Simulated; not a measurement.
# PBE0/6-31G(d) (spherical functions) run of C5H10O2 (valeric acid)

What is the electronic atomisation energy of C5H10O2 (valeric acid) at PBE0/6-31G* (spherical functions)? 

Program for the calculation: unnamed code.

29 further runs of the same task are left out: 29 set aside as unsound or not needed. Runs told in other sessions of the task aren't counted.

## (1) The structure to begin with

The species is C5H10O2 (17 atoms), meant as a singlet with charge 0. As SMILES, `CCCCC(=O)O`. Geometry: relaxed at PBE0-D4/def2-TZVP. This is one conformer, not always the lowest.

Bond lengths: C1–C2 1.518 Å, C2–C3 1.521 Å, C3–C4 1.517 Å, C4–C5 1.502 Å, C5–O6 1.201 Å, C5–O7 1.346 Å, C1–H8 1.093 Å, C1–H9 1.092 Å, C1–H10 1.094 Å, C2–H11 1.094 Å, C2–H12 1.097 Å, C3–H13 1.095 Å, C3–H14 1.094 Å, C4–H15 1.094 Å, C4–H16 1.096 Å, O7–H17 0.968 Å. Some angles: C1–C2–C3 112.6°, C2–C3–C4 113.4°, C3–C4–C5 113.5°, C4–C5–O6 126.1°, C4–C5–O7 111.7°, O6–C5–O7 122.3°, C1–C2–H11 109.6°, C1–C2–H12 109.7°, C3–C2–H11 109.1°, C3–C2–H12 109.1°.

## (2) A single-point energy at PBE0/6-31G(d) (spherical functions)

input.yaml reads:

```yaml
crystal:
  periodic: [false, false, false]
  atoms:
    - {symbol: C, position_ang: [-1.432150, -0.748520, 1.925110]}
    - {symbol: C, position_ang: [-0.818430, 0.109450, 0.833210]}
    - {symbol: C, position_ang: [-0.274590, -0.717060, -0.321550]}
    - {symbol: C, position_ang: [0.349440, 0.122090, -1.420530]}
    - {symbol: C, position_ang: [1.655870, 0.749060, -1.025170]}
    - {symbol: O, position_ang: [2.328410, 0.444300, -0.077770]}
    - {symbol: O, position_ang: [2.028610, 1.708900, -1.891350]}
    - {symbol: H, position_ang: [-0.691050, -1.432350, 2.347640]}
    - {symbol: H, position_ang: [-1.823930, -0.138120, 2.741680]}
    - {symbol: H, position_ang: [-2.256660, -1.353720, 1.537060]}
    - {symbol: H, position_ang: [-0.009160, 0.714130, 1.253660]}
    - {symbol: H, position_ang: [-1.568040, 0.812590, 0.450580]}
    - {symbol: H, position_ang: [-1.084370, -1.314320, -0.753650]}
    - {symbol: H, position_ang: [0.472080, -1.422370, 0.055390]}
    - {symbol: H, position_ang: [-0.324110, 0.914910, -1.759310]}
    - {symbol: H, position_ang: [0.561300, -0.484580, -2.308470]}
    - {symbol: H, position_ang: [2.886780, 2.035650, -1.586540]}
basis:
  gaussian: {orbitals: 6-31G_st_-spherical.json}
output: {orbitals: {seedname: orbitals}}
accuracy: high
hamiltonian: {xc: pbe0}
```

The basis set 6-31G* is read from a file made from the Basis Set Exchange's data (not shown).

Started as:

```console
$ dft run input.yaml --threads 1 --pin off --max-ram 3480MiB --events-out events.jsonl --progress --plain --runs-dir runs
```

Output:

```text
Warning: RAYON_NUM_THREADS=1 ignored (pool sized by the plan → 1); use --threads N
Functional definition: PBE0
  name "PBE0"
  parameter a = 0.25
  parameter kappa = 0.804
  parameter beta = 0.06672455060314922
  exchange = (1 - a)*pbe_x(kappa = kappa, mu = beta*pi^2/3) + a*exact_x
  correlation = pbe_c(beta = beta)
2992 factors; integrals over basis functions are off by at most 1.8e-8 eV
mean field evaluation 1: about -9422.4248 eV, gradient 6.6e1 eV
mean field evaluation 2: about -9417.2038 eV, gradient 8.5e1 eV
mean field evaluation 4: about -9431.5393 eV, gradient 3.5e0 eV
mean field evaluation 8: about -9432.0375 eV, gradient 4.1e-1 eV
mean field evaluation 16: about -9432.0378 eV, gradient 7.0e-5 eV
mean field -9432.03778318 eV, -346.6209952669 hartree, gradient 1.4e-8 eV, S^2 0.000000; 0 other end points of the search recorded, 0 dependent functions left out
reference -9432.03778525 eV, -346.6209953430 hartree; 28, 28 occupied and 90, 90 virtual orbitals, 2992 factors
Total energy: -9432.03778525 eV, -346.6209953430 hartree
```

It took 17 s on 1 thread of Arm Neoverse V2, shared host; peak memory 0.54 GiB.

## (3) The C atom, same level

in.yaml reads:

```yaml
crystal:
  periodic: [false, false, false]
  atoms:
    - {symbol: C, position_ang: [0.000000, 0.000000, 0.000000]}
basis:
  gaussian:
    orbitals: 6-31G_st_-spherical.json
magnetization:
  spin_polarized: true
  initial_magnetization: 2
hamiltonian:
  xc: pbe0
accuracy: high
```

The basis set 6-31G* is read from a file made from the Basis Set Exchange's data (not shown).

Run the same way, it converges to -37.79246 Eh (log not shown).

## (4) The H atom at the same level

job.yaml reads:

```yaml
crystal:
  periodic: [false, false, false]
  atoms:
    - {symbol: H, position_ang: [0.000000, 0.000000, 0.000000]}
basis:
  gaussian: {orbitals: "6-31G*"}
accuracy: high
hamiltonian: {xc: {name: PBE0}}
total_charge: 0
magnetization: {spin_polarized: true, initial_magnetization: 1}
```

Run the same way, it converges to -0.49911 Eh (log not shown).

## (5) The O atom, same level

input.yaml reads:

```yaml
crystal:
  periodic: [false, false, false]
  atoms:
    - symbol: O
      position_ang: [0.000000, 0.000000, 0.000000]
basis:
  gaussian:
    orbitals: 6-31G_st_-spherical.json
magnetization:
  spin_polarized: true
  initial_magnetization: 2
hamiltonian:
  xc: pbe0
accuracy: high
```

The basis set 6-31G* is read from a file made from the Basis Set Exchange's data (not shown).

Run the same way, it converges to -74.98386 Eh (log not shown).

## (6) Summary of results

At PBE0/6-31G* (spherical functions):

| quantity | value |
| --- | --- |
| molecule: total energy | -346.62100 Eh |
| molecule: HOMO energy | -7.76 eV |
| molecule: LUMO energy | 0.67 eV |
| molecule: HOMO–LUMO gap | 8.43 eV |
| C atom: total energy | -37.79246 Eh |
| C atom: ⟨S²⟩ | 2.002 |
| H atom: total energy | -0.49911 Eh |
| H atom: ⟨S²⟩ | 0.750 |
| O atom: total energy | -74.98386 Eh |
| O atom: ⟨S²⟩ | 2.002 |
| electronic atomisation energy | 73.468 eV |

In words: Taking the molecule apart into free atoms costs 73.47 eV (7089 kJ/mol), before zero-point energy and without spin-orbit coupling.
